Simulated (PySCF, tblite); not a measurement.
**C₆H₁₁BN₂: geometry, infrared bands and NMR shifts**

What infrared bands and NMR shifts should C₆H₁₁BN₂ (`C=NCC(=C)[BH2-][N+]#CC`) show?

Computed with tblite 0.8.0 and PySCF 2.14.0, with density-fitted response routines of our own, on a single molecule in the gas phase. Atoms are numbered from 0 throughout.

### Step 1. The molecule as given

20 atoms, charge 0, multiplicity 1; geometry from: force field or distance geometry start.

Bonds of the start (Å): C0–N1 1.27, N1–C2 1.44, C2–C3 1.49, C3–C4 1.36, C3–B5 1.58, B5–N6 1.49, N6–C7 1.17, C7–C8 1.46, C0–H9 1.09, C0–H10 1.10, C2–H11 1.11, C2–H12 1.12, C4–H13 1.08, C4–H14 1.08, B5–H15 1.18, B5–H16 1.19, C8–H17 1.11, C8–H18 1.11, C8–H19 1.12.

### Step 2. Geometry optimisation with GFN2-xTB

Job settings and geometry (Å):

```
{"job": {"kind": "relax", "xc": "GFN2-xTB", "basis": "xTB"}, "charge": 0, "multiplicity": 1}
C     -2.741100     1.764900     1.353000
N     -1.896500     0.912700     0.923600
C     -2.007600     0.269000    -0.354800
C     -0.878400    -0.687400    -0.566400
C     -0.825000    -1.824700     0.174400
B      0.251000    -0.393900    -1.634900
N      1.565300    -0.214000    -0.951700
C      2.588300    -0.075800    -0.409700
C      3.872600     0.088700     0.263100
H     -2.624300     2.221300     2.334100
H     -3.609800     2.047200     0.746100
H     -2.022200     1.048600    -1.150300
H     -2.988000    -0.274700    -0.409300
H     -1.587000    -2.047500     0.899500
H     -0.018800    -2.529100     0.040100
H      0.328000    -1.300400    -2.388300
H      0.007800     0.600000    -2.243600
H      4.687400    -0.202400    -0.425800
H      3.898300    -0.547500     1.171800
H      3.994900     1.155500     0.564900
```

Run with:

```sh
> OMP_NUM_THREADS=1 python probes_run.py task.json out
```

The driver reads the jobs from task.json and runs them one after another.

Log:

```text
step      E/eV     max force
  0    -691.80362    2.414
  1    -691.84839    3.160
  2    -691.92110    2.281
  3    -691.93423    1.444
  4    -691.97202    0.338
  5    -691.98483    0.305
  6    -691.99830    0.544
  7    -692.00659    0.366
  8    -692.01310    0.145
  9    -692.01860    0.193
 10    -692.02182    0.151
 11    -692.02451    0.095
 12    -692.02595    0.084
 13    -692.02674    0.070
 14    -692.02732    0.052
 15    -692.02793    0.079
 16    -692.02844    0.083
 17    -692.02883    0.054
 18    -692.02918    0.043
 19    -692.02959    0.044
 20    -692.03007    0.068
 21    -692.03054    0.069
 22    -692.03093    0.045
 23    -692.03129    0.044
 24    -692.03165    0.044
 25    -692.03198    0.055
 26    -692.03222    0.037
 27    -692.03239    0.033
 28    -692.03258    0.035
 29    -692.03282    0.048
 30    -692.03314    0.056
 31    -692.03355    0.046
 32    -692.03406    0.055
 33    -692.03471    0.071
 34    -692.03554    0.104
 35    -692.03658    0.109
 36    -692.03773    0.078
 37    -692.03882    0.069
 38    -692.03977    0.071
 39    -692.04061    0.092
 40    -692.04150    0.088
 41    -692.04252    0.084
 42    -692.04359    0.092
 43    -692.04454    0.068
 44    -692.04538    0.071
 45    -692.04634    0.076
 46    -692.04764    0.099
 47    -692.04929    0.097
 48    -692.05093    0.085
 49    -692.05233    0.097
 50    -692.05346    0.124
 51    -692.05190    0.313
 52    -692.05655    0.139
 53    -692.05833    0.126
 54    -692.06157    0.196
 55    -692.06308    0.126
 56    -692.06464    0.180
 57    -692.06632    0.097
 58    -692.06818    0.086
 59    -692.06997    0.109
 60    -692.07167    0.141
 61    -692.07433    0.178
 62    -692.07735    0.230
 63    -692.08317    0.180
 64    -692.08799    0.136
 65    -692.09095    0.138
 66    -692.09259    0.360
 67    -692.09707    0.180
 68    -692.10026    0.157
 69    -692.10539    0.148
 70    -692.10790    0.168
 71    -692.11305    0.169
 72    -692.11739    0.331
 73    -692.12057    0.199
 74    -692.12423    0.138
 75    -692.12637    0.172
 76    -692.12844    0.115
 77    -692.13019    0.140
 78    -692.13256    0.147
 79    -692.13445    0.110
 80    -692.13678    0.144
 81    -692.13936    0.143
 82    -692.14232    0.134
 83    -692.14481    0.127
 84    -692.14660    0.094
 85    -692.14789    0.084
 86    -692.14886    0.089
 87    -692.14988    0.140
 88    -692.15114    0.153
 89    -692.15256    0.141
 90    -692.15394    0.092
 91    -692.15507    0.081
 92    -692.15589    0.107
 93    -692.15660    0.063
 94    -692.15734    0.058
 95    -692.15797    0.065
 96    -692.15858    0.074
 97    -692.15937    0.082
 98    -692.16009    0.088
 99    -692.16067    0.077
100    -692.16113    0.058
101    -692.16160    0.063
102    -692.16210    0.071
103    -692.16256    0.074
104    -692.16292    0.065
105    -692.16322    0.069
106    -692.16351    0.085
107    -692.16385    0.052
108    -692.16429    0.049
109    -692.16460    0.084
110    -692.16473    0.035
111    -692.16482    0.032
112    -692.16487    0.022
113    -692.16491    0.014
114    -692.16499    0.014
115    -692.16502    0.012
116    -692.16507    0.014
117    -692.16513    0.019
118    -692.16522    0.022
119    -692.16531    0.021
120    -692.16539    0.022
121    -692.16546    0.024
122    -692.16554    0.025
123    -692.16562    0.021
124    -692.16569    0.016
125    -692.16573    0.017
126    -692.16576    0.017
127    -692.16582    0.031
128    -692.16592    0.038
129    -692.16606    0.039
130    -692.16626    0.037
131    -692.16655    0.033
132    -692.16694    0.043
133    -692.16739    0.057
134    -692.16782    0.051
135    -692.16824    0.051
136    -692.16869    0.051
137    -692.16922    0.063
138    -692.16966    0.082
139    -692.17033    0.082
140    -692.17102    0.056
141    -692.17272    0.129
142    -692.17356    0.108
143    -692.17481    0.176
144    -692.17641    0.124
145    -692.17775    0.057
146    -692.17884    0.062
147    -692.17924    0.117
148    -692.17927    0.100
149    -692.17987    0.044
150    -692.18005    0.036
151    -692.18044    0.033
152    -692.18052    0.024
153    -692.18061    0.022
154    -692.18072    0.023
155    -692.18084    0.027
156    -692.18105    0.029
157    -692.18128    0.028
158    -692.18147    0.025
159    -692.18159    0.023
160    -692.18168    0.024
161    -692.18176    0.022
162    -692.18185    0.023
163    -692.18193    0.025
164    -692.18202    0.032
165    -692.18213    0.040
166    -692.18228    0.046
167    -692.18245    0.048
168    -692.18264    0.046
169    -692.18283    0.042
170    -692.18303    0.047
171    -692.18324    0.041
172    -692.18343    0.031
173    -692.18358    0.025
174    -692.18369    0.025
175    -692.18379    0.023
176    -692.18386    0.029
177    -692.18393    0.030
178    -692.18399    0.027
179    -692.18406    0.020
180    -692.18411    0.015
181    -692.18416    0.015
182    -692.18420    0.016
183    -692.18424    0.017
184    -692.18429    0.017
185    -692.18433    0.014
186    -692.18437    0.013
187    -692.18442    0.019
188    -692.18448    0.022
189    -692.18456    0.026
190    -692.18467    0.027
191    -692.18482    0.047
192    -692.18500    0.050
193    -692.18521    0.058
194    -692.18540    0.029
195    -692.18558    0.038
196    -692.18580    0.054
197    -692.18617    0.068
198    -692.18682    0.074
199    -692.18784    0.098
200    -692.18954    0.130
201    -692.19121    0.165
202    -692.19562    0.331
203    -692.20183    0.180
204    -692.20933    0.223
205    -692.19632    0.395
206    -692.20655    0.731
207    -692.20065    1.156
208    -692.21790    0.615
209    -692.21426    0.875
210    -692.22353    0.300
211    -692.22346    0.239
212    -692.22888    0.157
213    -692.23038    0.194
214    -692.23375    0.153
215    -692.24274    0.204
216    -692.24529    0.158
217    -692.24746    0.186
218    -692.24504    0.575
219    -692.25116    0.177
220    -692.25102    0.323
221    -692.25589    0.249
222    -692.25574    0.348
223    -692.26109    0.119
224    -692.26378    0.255
225    -692.26702    0.149
226    -692.26713    0.141
227    -692.26828    0.403
228    -692.27110    0.132
229    -692.27288    0.180
230    -692.27542    0.171
231    -692.27780    0.316
232    -692.28212    0.147
233    -692.28509    0.099
234    -692.28593    0.206
235    -692.28860    0.113
236    -692.28891    0.182
237    -692.29127    0.084
238    -692.29202    0.117
239    -692.29308    0.058
240    -692.29376    0.109
241    -692.29424    0.104
242    -692.29475    0.080
243    -692.29522    0.054
244    -692.29537    0.084
245    -692.29566    0.047
246    -692.29598    0.055
247    -692.29636    0.043
248    -692.29667    0.079
249    -692.29693    0.033
250    -692.29708    0.048
251    -692.29719    0.030
252    -692.29728    0.021
253    -692.29736    0.031
254    -692.29744    0.025
255    -692.29752    0.021
256    -692.29756    0.024
257    -692.29761    0.023
258    -692.29764    0.022
259    -692.29768    0.016
260    -692.29771    0.018
261    -692.29774    0.024
262    -692.29777    0.013
263    -692.29778    0.009
```

Relaxation path: (not every step is listed)

```csv
step,energy from step 0 (eV),largest force (eV/Å)
0,0.0000,2.4135
1,-0.0448,3.1605
2,-0.1175,2.2810
3,-0.1306,1.4441
4,-0.1684,0.3377
5,-0.1812,0.3048
6,-0.1947,0.5440
7,-0.2030,0.3662
8,-0.2095,0.1452
33,-0.2311,0.0710
58,-0.2646,0.0859
83,-0.3412,0.1271
108,-0.3607,0.0485
133,-0.3638,0.0568
158,-0.3778,0.0245
183,-0.3806,0.0175
208,-0.4143,0.6146
233,-0.4815,0.0987
258,-0.4940,0.0216
259,-0.4941,0.0163
260,-0.4941,0.0176
261,-0.4941,0.0236
262,-0.4941,0.0127
263,-0.4942,0.0087
```

Distances of close pairs at the start and the end, largest changes first:

```csv
bond,before (Å),after (Å),change (Å)
C3–B5,1.582,1.621,+0.039
C3–C4,1.358,1.324,-0.035
C7–C8,1.459,1.429,-0.030
C8–H19,1.115,1.090,-0.026
C2–C3,1.495,1.520,+0.026
C0–N1,1.274,1.251,-0.023
C8–H18,1.110,1.089,-0.020
C2–H11,1.114,1.094,-0.020
```

The end geometry stands in the next job.

### Step 3. Harmonic vibrations with GFN2-xTB

Job settings and geometry (Å):

```
{"job": {"kind": "ir", "xc": "GFN2-xTB", "basis": "xTB"}, "charge": 0, "multiplicity": 1}
C     -1.050195     0.986035     1.837392
N     -0.515979     0.871528     0.711967
C     -1.319285     0.546971    -0.434389
C     -1.026020    -0.881422    -0.864978
C     -1.886560    -1.829790    -0.530315
B      0.305980    -1.157577    -1.746329
N      1.363949    -0.397320    -1.058928
C      1.985023     0.278937    -0.369427
C      2.794243     1.110104     0.464558
H     -0.422249     1.198714     2.691987
H     -2.124993     0.889447     2.028849
H     -1.025223     1.232673    -1.234588
H     -2.395326     0.667604    -0.222671
H     -2.799862    -1.630642     0.016460
H     -1.723522    -2.857573    -0.807825
H      0.643522    -2.297459    -1.749945
H      0.209663    -0.694499    -2.841866
H      3.831365     1.089574     0.129763
H      2.734901     0.754543     1.492627
H      2.415421     2.130832     0.423417
```

Log:

```text
mode    cm-1     km/mol
  1     -57.8      0.13
  2      37.4      4.78
  3      47.6      6.58
  4      71.8      0.88
  5      90.4      6.19
  6     152.7      0.26
  7     199.9      3.37
  8     256.5      3.54
  9     301.1      1.69
 10     334.7      0.25
 11     359.2      4.11
 12     408.9      1.08
 13     450.3      4.85
 14     511.2      9.32
 15     653.3      2.71
 16     706.5      4.48
 17     726.4      3.87
 18     793.9      0.55
 19     800.7      5.28
 20     898.3     21.09
 21     925.5      7.82
 22     950.6      0.68
 23     971.4      5.99
 24     996.0     17.89
 25     998.8     11.21
 26    1003.2     16.54
 27    1017.4      7.62
 28    1034.4     66.50
 29    1073.1    127.85
 30    1120.7     12.11
 31    1172.3     19.24
 32    1195.3      6.27
 33    1213.8     24.90
 34    1297.5      4.01
 35    1365.0     26.10
 36    1406.1     13.79
 37    1414.8     12.95
 38    1420.8      3.61
 39    1427.8      5.98
 40    1464.9      3.75
 41    1691.5      6.80
 42    1745.5     17.48
 43    2391.7     33.77
 44    2419.2    182.31
 45    2466.5    186.28
 46    2822.8     78.80
 47    2869.0    118.50
 48    2942.8     39.81
 49    3007.4      6.35
 50    3013.3      1.27
 51    3018.5      0.87
 52    3028.3     98.62
 53    3051.6     43.46
 54    3109.8     47.37
```

Which atoms move in the most intense modes:

```csv
cm⁻¹,km/mol,atoms
1034,66.5,"H15 41 %, B5 27 %, H16 25 %"
1073,127.8,"N6 32 %, C8 26 %, C7 15 %"
2419,182.3,H16 85 %
2466,186.3,H15 90 %
2823,78.8,H12 92 %
2869,118.5,H10 93 %
3028,98.6,H13 92 %
3110,47.4,H14 92 %
```

### Step 4. Nuclear shieldings: PBE0/pcSseg-1

Same as in step 3 but for these lines:

```diff
@@ -1,2 +1,2 @@
-{"job": {"kind": "ir", "xc": "GFN2-xTB", "basis": "xTB"}, "charge": 0, "multiplicity": 1}
+{"job": {"kind": "nmr", "xc": "PBE0", "basis": "pcSseg-1"}, "charge": 0, "multiplicity": 1}
 C     -1.050195     0.986035     1.837392
```

Method: GIAO PBE0/pcSseg-1 NMR shielding, non-relativistic, gas phase.

Log:

```text
coarse grid: 16552 points
cycle   1  E = -368.8915239444  dE =  1.238e+00  |g| = 5.719e-01  |ddm| = 3.935e+00
cycle   2  E = -368.6891506595  dE =  2.024e-01  |g| = 1.107e+00  |ddm| = 1.508e+00
cycle   3  E = -368.9833343417  dE = -2.942e-01  |g| = 1.955e-01  |ddm| = 9.277e-01
cycle   4  E = -368.9909969088  dE = -7.663e-03  |g| = 6.375e-02  |ddm| = 1.692e-01
cycle   5  E = -368.9917767296  dE = -7.798e-04  |g| = 2.386e-02  |ddm| = 5.595e-02
cycle   6  E = -368.9918909576  dE = -1.142e-04  |g| = 8.283e-03  |ddm| = 1.896e-02
cycle   7  E = -368.9919060203  dE = -1.506e-05  |g| = 1.960e-03  |ddm| = 7.757e-03
cycle   8  E = -368.9919069516  dE = -9.313e-07  |g| = 6.026e-04  |ddm| = 2.349e-03
final grid: 159536 points
cycle   9  E = -369.0416054436  dE = -4.905e-05  |g| = 8.469e-03  |ddm| = 3.766e-02
cycle  10  E = -369.0415963908  dE =  9.053e-06  |g| = 1.053e-02  |ddm| = 1.859e-02
cycle  11  E = -369.0416226374  dE = -2.625e-05  |g| = 3.299e-03  |ddm| = 1.106e-02
cycle  12  E = -369.0416251085  dE = -2.471e-06  |g| = 3.930e-04  |ddm| = 2.218e-03
cycle  13  E = -369.0416251270  dE = -1.848e-08  |g| = 2.763e-04  |ddm| = 4.077e-04
cycle  14  E = -369.0416251427  dE = -1.575e-08  |g| = 6.269e-05  |ddm| = 1.804e-04
cycle  15  E = -369.0416251435  dE = -8.224e-10  |g| = 1.876e-05  |ddm| = 6.198e-05
converged SCF energy = -369.0416251435

GIAO shielding tensors (ppm)
atom      isotropic    diamagn.    paramagn.     s11        s22        s33       span
  0 C       34.138     255.540    -221.402    -63.169     51.023    114.559    177.728
  1 N     -146.546     334.980    -481.526   -502.181   -197.632    260.175    762.356
  2 C      108.029     249.456    -141.428     85.729    108.449    129.908     44.179
  3 C       18.688     261.027    -242.339   -106.784     -0.244    163.091    269.875
  4 C       61.003     253.868    -192.865    -43.646     86.828    139.826    183.472
  5 B      130.543     189.243     -58.701    119.995    132.539    139.094     19.099
  6 N       39.167     332.705    -293.538   -109.638    -90.676    317.815    427.453
  7 C       65.273     271.646    -206.373    -31.787    -19.654    247.260    279.047
  8 C      182.880     249.189     -66.310    172.963    176.944    198.732     25.769
  9 H       24.809      33.010      -8.201     22.774     24.166     27.486      4.712
 10 H       24.089      32.014      -7.925     21.037     24.520     26.709      5.672
 11 H       26.605      32.642      -6.037     24.590     27.021     28.204      3.614
 12 H       27.879      33.728      -5.849     24.818     27.845     30.973      6.155
 13 H       26.455      32.646      -6.192     22.987     25.862     30.515      7.528
 14 H       26.472      31.602      -5.130     24.180     24.875     30.361      6.181
 15 H       29.386      30.476      -1.090     26.140     29.747     32.271      6.131
 16 H       29.059      29.650      -0.591     26.199     28.956     32.023      5.825
 17 H       29.544      24.370       5.174     24.535     27.036     37.060     12.525
 18 H       29.341      29.880      -0.539     24.670     27.472     35.883     11.213
 19 H       29.235      29.381      -0.145     24.850     27.695     35.161     10.311
```

It took 55 s on 1 thread of Arm Neoverse V1, shared host; peak memory 1 GiB.

The references, computed at this level on geometries of the same kind, shield at (ppm): 1H TMS 31.72, 13C TMS 186.9, 15N NH3 267.7, 11B BF3·OEt2 100.1. Their shielding less the atom's gives the shift. The references are single molecules in the gas phase, so shifts against H2O, NH3, PH3, H3PO4 or CFCl3 are not on the usual liquid scales and can be off by tens of ppm. Atoms listed in one row are averaged.

```csv
atoms,environment,σ (ppm),δ (ppm),δ scaled to CDCl3
C3,fully substituted alkene carbon,18.7,168.2,162.3
C0,C=N carbon,34.1,152.8,147.2
C4,terminal =CH2 carbon,61.0,125.9,121.0
C7,nitrilium-type carbon,65.3,121.7,116.8
C2,allylic sp3 CH2 bonded to N,108.0,78.9,75.1
C8,methyl carbon α to a nitrile,182.9,4.0,2.0
H10,hydrogen on a C=N carbon,24.09,7.63,7.30
H9,hydrogen on a C=N carbon,24.81,6.91,6.62
H13,hydrogen on a terminal =CH2 carbon,26.45,5.26,5.07
H14,hydrogen on a terminal =CH2 carbon,26.47,5.24,5.05
"H11, H12",hydrogen on an allylic sp3 CH2 bonded to N,27.24,4.47,4.32
"H15, H16","hydrogen on a boron bonded to C, N",29.22,2.49,–
"H17, H18, H19",hydrogen on a methyl carbon α to a nitrile,29.37,2.34,2.31
N1,imine nitrogen,-146.5,414.3,–
N6,donor nitrogen of a Lewis adduct,39.2,228.6,–
B5,"boron bonded to C, N, 2 H",130.5,-30.5,–
```

The scaled column applies a straight-line fit of computed shieldings to shifts measured in CDCl3 (root-mean-square error 0.16 ppm for H, 1.9 ppm for C).

The run also stored atomic charges by several schemes (e):

```csv
atoms,Mulliken,IAO,Hirshfeld,ESP fit
C0,0.02,-0.13,-0.01,-0.05
N1,-0.44,-0.26,-0.12,-0.25
C2,0.01,-0.15,-0.04,-0.11
C3,-0.40,-0.06,-0.06,0.16
C4,-0.12,-0.33,-0.12,-0.54
B5,0.18,-0.27,-0.05,-0.16
N6,-0.29,0.02,-0.01,-0.10
C7,0.23,0.25,0.18,0.39
C8,-0.18,-0.45,-0.07,-0.53
```

Mayer bond orders: C0–N1 1.97, N1–C2 0.95, C2–C3 0.99, C3–C4 2.01, C3–B5 0.82, B5–N6 0.73, N6–C7 2.60, C7–C8 1.07.

### Step 5. Summary of results

| quantity | value |
| --- | --- |
| strongest single infrared mode (GFN2-xTB) | 2466 cm⁻¹, 186 km/mol |
| zero-point energy (GFN2-xTB) | 98.4 kcal/mol |
| 13C shifts against TMS (PBE0/pcSseg-1) | 168.2, 152.8, 125.9, 121.7, 78.9, 4.0 ppm |
| 1H shifts against TMS (PBE0/pcSseg-1, means over atoms taken as alike) | 7.63, 6.91, 5.26, 5.24, 4.47, 2.49, 2.34 ppm |
| 15N shifts against NH3 (PBE0/pcSseg-1) | 414.3, 228.6 ppm |
| 11B shifts against BF3·OEt2 (PBE0/pcSseg-1) | -30.5 ppm |

What this shows: The optimisation took 263 steps and gained 0.494 eV; among the close pairs (by a distance rule), C3–B5 changed most, from 1.582 to 1.621 Å. The lowest mode is imaginary (58i cm⁻¹), so the xTB geometry is not a minimum. The strongest single mode, at 2466 cm⁻¹, moves mainly H15. GFN2-xTB is a fitted tight-binding method: band positions and strengths are rough. Its intensities can rank the bands wrongly. At PBE0/pcSseg-1: The widest tensor belongs to N1: span 762 ppm, with a paramagnetic part of -482 ppm.
